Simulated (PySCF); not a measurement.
# CoFH₁₀O₅ (+2): ligand-field states, spin distribution

Wanted: ligand-field states, spin distribution for CoFH₁₀O₅ (+2) (`[OH2]->[Co+2](<-[OH2])(<-[OH2])(<-[OH2])(<-[OH2])[F]`).

Programs: PySCF 2.14.0, with routines of our own; each step states its level. All values are computed. Atoms count from 0.

## 1. The starting structure

17 atoms, charge 2, states of the metal's open shell are computed; geometry from: GFN2-xTB, shaken.

## 2. Optimising the geometry at B3LYP-D3(BJ)/def2-SVP

The job: settings as JSON, then the geometry in Å.

```
{"job": {"xc": "B3LYP", "basis": "def2-SVP", "d3": "d3bj", "grid": 1, "maxiter": 40, "kind": "geom"}, "charge": 2, "metal": "Co", "open_shell": "d6"}
Co     0.031130     0.005060     0.376550
F      0.169450    -0.032740     2.133570
O     -0.137080     0.079570    -1.697210
H     -0.236720     0.877040    -2.205910
H     -0.209210    -0.700410    -2.301890
O      2.192710    -0.226960     0.100150
H      2.684190     0.141780    -0.641590
H      2.742100    -0.248630     0.895650
O     -2.138990     0.154070     0.430390
H     -2.579030     0.119740     1.334590
H     -2.773460    -0.256210    -0.180290
O      0.001360     2.167900     0.149450
H      0.702090     2.749760     0.497600
H     -0.831260     2.607340     0.302950
O     -0.065840    -2.150030     0.125530
H     -0.418960    -2.700370     0.812620
H      0.731550    -2.570090    -0.221090
```

Started as:

```
$ OMP_NUM_THREADS=1 python lf_run.py task.json out
```

One launch serves the whole session: the jobs run in the order shown.

The program printed:

```text
step   0  E = -1863.71347231  max force = 0.037738
step   1  E = -1863.72406286  max force = 0.008156
step   2  E = -1863.72482192  max force = 0.003056
step   3  E = -1863.72506953  max force = 0.001916
step   4  E = -1863.72543407  max force = 0.002352
step   5  E = -1863.72568865  max force = 0.002496
step   6  E = -1863.72597553  max force = 0.001491
step   7  E = -1863.72613327  max force = 0.001178
step   8  E = -1863.72626009  max force = 0.001186
step   9  E = -1863.72636024  max force = 0.001208
step  10  E = -1863.72645182  max force = 0.000866
step  11  E = -1863.72654504  max force = 0.001456
step  12  E = -1863.72664771  max force = 0.001659
step  13  E = -1863.72673379  max force = 0.001296
step  14  E = -1863.72678320  max force = 0.000904
step  15  E = -1863.72682644  max force = 0.000703
step  16  E = -1863.72686028  max force = 0.000851
step  17  E = -1863.72688785  max force = 0.000582
step  18  E = -1863.72690709  max force = 0.000671
step  19  E = -1863.72691695  max force = 0.000462
step  20  E = -1863.72692131  max force = 0.000433
optimisation converged
```

It took 20 min on 1 thread of Intel Xeon at 2.50GHz, shared host; peak memory 0.75 GiB.

The steps of the relaxation:

```
step  energy from step 0 (eV)  largest force component (eV/Å)
   0                   0.0000                          1.9406
   1                  -0.2882                          0.4194
   2                  -0.3088                          0.1571
   3                  -0.3156                          0.0985
   4                  -0.3255                          0.1209
   5                  -0.3324                          0.1283
   6                  -0.3402                          0.0767
   7                  -0.3445                          0.0606
   8                  -0.3480                          0.0610
   9                  -0.3507                          0.0621
  10                  -0.3532                          0.0445
  11                  -0.3557                          0.0749
  12                  -0.3585                          0.0853
  13                  -0.3609                          0.0666
  14                  -0.3622                          0.0465
  15                  -0.3634                          0.0361
  16                  -0.3643                          0.0438
  17                  -0.3651                          0.0299
  18                  -0.3656                          0.0345
  19                  -0.3658                          0.0238
  20                  -0.3660                          0.0223
```

Close pairs (by a distance rule), those that changed most:

| bond | before (Å) | after (Å) | change (Å) |
| --- | --- | --- | --- |
| Co0–O11 | 2.175 | 2.055 | -0.120 |
| Co0–O14 | 2.172 | 2.054 | -0.118 |
| Co0–O5 | 2.191 | 2.088 | -0.104 |
| Co0–O8 | 2.176 | 2.088 | -0.088 |
| Co0–F1 | 1.763 | 1.720 | -0.042 |
| O8–H9 | 1.006 | 0.975 | -0.031 |
| Co0–O2 | 2.082 | 2.052 | -0.030 |
| O14–H15 | 0.949 | 0.975 | +0.026 |

The end geometry stands in the next job.

```csv
at the end point,value
point group (found at 0.08 Å tolerance),C2
"rotational constants (GHz, main isotopes)","1.700, 1.602, 1.527"
⟨S²⟩,6.006
```

## 3. Ligand-field states: state-averaged CASSCF

The job: settings as JSON, then the geometry in Å.

```
{"job": {"kind": "lf", "basis": {"metal": "x2c-TZVPall", "ligand": "x2c-SVPall"}, "nevpt": true, "tol": 5}, "charge": 2, "metal": "Co", "open_shell": "d6"}
Co     0.000000     0.000000     0.000000
F     -0.000000     0.000000     1.720449
O      0.000000    -0.000000    -2.052094
H     -0.032289     0.792501    -2.617672
H      0.032289    -0.792501    -2.617672
O      2.087029    -0.056760    -0.017591
H      2.694762     0.144407    -0.749686
H      2.595867    -0.013270     0.812781
O     -2.087029     0.056760    -0.017591
H     -2.595867     0.013270     0.812781
H     -2.694762    -0.144407    -0.749686
O     -0.055854     2.037003    -0.262174
H      0.665721     2.628000     0.021735
H     -0.891620     2.506674    -0.083201
O      0.055854    -2.037003    -0.262174
H     -0.665721    -2.628000     0.021735
H      0.891620    -2.506674    -0.083201
```

With the program's defaults for keys left out, this is: state-averaged CASSCF of the metal d shell, SC-NEVPT2 on the averaged canonical orbitals, state-interaction spin-orbit coupling.

The program printed:

```text
basis functions 182, electrons 84, active (6e, 5o)
stage 1: DIIS on the effective Fock matrix, level shift 0.30
cycle   1  E = -1869.5739082003  dE = -1.870e+03  max|g| = 7.970e-01
cycle   2  E = -1870.3761619705  dE = -8.023e-01  max|g| = 6.162e-01
cycle   3  E = -1870.7084448470  dE = -3.323e-01  max|g| = 1.370e-01
cycle   4  E = -1870.7544922779  dE = -4.605e-02  max|g| = 5.402e-02
cycle   5  E = -1870.7566036219  dE = -2.111e-03  max|g| = 6.867e-02
cycle   6  E = -1870.7192092741  dE =  3.739e-02  max|g| = 1.087e-01
cycle   7  E = -1870.6736550485  dE =  4.555e-02  max|g| = 2.060e-01
cycle   8  E = -1870.5780598312  dE =  9.560e-02  max|g| = 3.153e-01
cycle   9  E = -1870.4103898748  dE =  1.677e-01  max|g| = 4.123e-01
cycle  10  E = -1869.9340918141  dE =  4.763e-01  max|g| = 6.157e-01
cycle  11  E = -1869.4467236145  dE =  4.874e-01  max|g| = 9.109e-01
cycle  12  E = -1868.9852448538  dE =  4.615e-01  max|g| = 1.103e+00
cycle  13  E = -1868.2330758486  dE =  7.522e-01  max|g| = 1.448e+00
cycle  14  E = -1867.7141094143  dE =  5.190e-01  max|g| = 1.559e+00
cycle  15  E = -1867.0433117902  dE =  6.708e-01  max|g| = 1.824e+00
stage 2: quasi-Newton rotations from the point of smallest gradient
cycle  17  E = -1870.7689045650  dE = -1.441e-02  max|g| = 3.463e-02
cycle  18  E = -1870.7698500190  dE = -9.455e-04  max|g| = 4.151e-02
cycle  19  E = -1870.7708722057  dE = -1.022e-03  max|g| = 4.150e-03
cycle  20  E = -1870.7708863415  dE = -1.414e-05  max|g| = 1.471e-03
cycle  21  E = -1870.7708895515  dE = -3.210e-06  max|g| = 2.751e-04
cycle  22  E = -1870.7708897907  dE = -2.392e-07  max|g| = 9.211e-05
cycle  23  E = -1870.7708898181  dE = -2.739e-08  max|g| = 2.881e-05
cycle  24  E = -1870.7708898210  dE = -2.949e-09  max|g| = 9.067e-06
converged average energy = -1870.7708898210

 mult deg   label        CASSCF/cm-1   NEVPT2/cm-1
   5   1   5A                  0.0           0.0
   5   1   5B               3174.2        5504.4
   5   1   5B               3838.6        6270.7
   5   1   5A               7585.6       10852.5
   3   1   3B              16618.4       10949.9
   3   1   3B              16842.8       11173.2
   3   1   3A              15834.2       11541.7
   1   1   1A              20742.5       13279.3
   3   1   3B              22206.4       19787.3
   3   1   3B              22850.2       20720.7
   3   1   3B              23317.8       21278.6
   5   1   5A              15419.6       21733.2
   3   1   3B              23550.3       21828.0
   3   1   3A              23483.9       22353.1
   1   1   1A              26872.8       22962.3
   1   1   1B              28250.8       23330.0
   1   1   1B              28513.8       23825.9
   3   1   3A              26026.3       24596.0
   3   1   3A              28068.3       26344.5
   3   1   3A              28231.1       26942.8
   3   1   3B              29546.2       29584.1
   3   1   3B              30403.7       29879.0
   3   1   3B              29985.8       30242.6
   3   1   3B              30579.4       30259.5
   3   1   3A              32733.4       31013.4
   1   1   1A              34763.9       32861.0
   1   1   1A              34794.3       32988.3
   3   1   3A              30933.4       33016.1
   3   1   3A              33887.0       33345.1
   1   1   1B              37465.0       33625.9
   1   1   1B              35484.9       34182.3
   3   1   3A              34798.4       34233.5
   1   1   1B              38003.7       34494.4
   1   1   1B              35632.2       34786.1
   3   1   3B              35227.5       35022.3
   3   1   3A              33663.4       35028.2
   3   1   3B              35496.8       35664.6
   3   1   3A              36146.4       37305.7
   1   1   1A              39175.0       37788.6
   1   1   1A              40091.6       38889.1
   3   1   3A              37914.7       38979.6
   1   1   1A              41090.6       40286.1
   3   1   3B              38188.0       40944.4
   3   1   3B              41167.6       40944.5
   3   1   3B              41214.4       41037.5
   3   1   3B              38866.4       41679.8
   1   1   1A              42471.4       42862.5
   1   1   1A              47044.6       43556.0
   1   1   1B              46141.6       44126.1
   1   1   1B              44094.9       44143.5
   1   1   1B              46552.1       44360.1
   1   1   1B              44228.4       44528.4
   3   1   3A              44350.6       44953.0
   1   1   1A              45720.0       45824.1
   1   1   1A              46000.9       45907.5
   3   1   3A              45348.7       46218.5
   3   1   3A              42350.1       46279.7
   3   1   3B              45054.3       48268.2
   3   1   3B              45481.8       48777.7
   1   1   1A              48876.8       49280.2

spin-orbit levels / cm-1
      0.00  x1  5A 0.99
      0.52  x1  5A 0.99
     31.60  x1  5A 0.99
     33.74  x1  5A 0.99
     43.54  x1  5A 0.99
   5453.84  x1  5B 0.93 5B 0.06
   5468.60  x1  5B 0.91 5B 0.08
   5482.01  x1  5B 0.97
   5541.95  x1  5B 0.96
   5543.33  x1  5B 0.97
   6276.37  x1  5B 0.98
   6277.70  x1  5B 0.96
   6351.68  x1  5B 0.96
   6380.63  x1  5B 0.91 5B 0.08
   6394.86  x1  5B 0.92 5B 0.07
  10586.40  x1  3B 0.53 3B 0.30 5A 0.06
  10793.47  x1  3B 0.42 5A 0.37 3B 0.19
  10877.06  x1  3B 0.49 5A 0.43 3A 0.08
  10916.11  x1  5A 0.95 3B 0.04
  10925.75  x1  5A 0.99
  10942.64  x1  5A 0.92 3B 0.04
  10961.39  x1  5A 0.56 3B 0.35 3A 0.08
  10997.53  x1  5A 0.62 3B 0.29 3B 0.08
  11108.01  x1  3B 0.72 3A 0.22 5A 0.05
  11369.78  x1  3B 0.52 3B 0.31 3A 0.14
  11396.51  x1  3B 0.66 3B 0.32
  11433.56  x1  3A 0.66 3B 0.17 1A 0.14
  11818.20  x1  3A 0.83 3B 0.15
  11851.58  x1  3A 0.76 3B 0.23
  13797.46  x1  1A 0.81 3A 0.11 3B 0.04
```

Wall time 46 s (1 thread of Intel Xeon at 2.50GHz, shared host); peak memory 0.65 GiB.

From this job:

```csv
quantity,value
spin-orbit constant ζ,550 cm⁻¹
```

Powder susceptibility:

| T (K) | χT (cm³ K/mol) | μ(eff) |
| --- | --- | --- |
| 2 | 2.252 | 4.24 |
| 5 | 2.408 | 4.39 |
| 10 | 2.625 | 4.58 |
| 20 | 2.917 | 4.83 |
| 30 | 3.050 | 4.94 |
| 50 | 3.142 | 5.01 |
| 75 | 3.176 | 5.04 |
| 100 | 3.189 | 5.05 |
| 150 | 3.200 | 5.06 |
| 200 | 3.208 | 5.07 |
| 250 | 3.213 | 5.07 |
| 300 | 3.219 | 5.07 |

(Continued in part 2 of 2.)
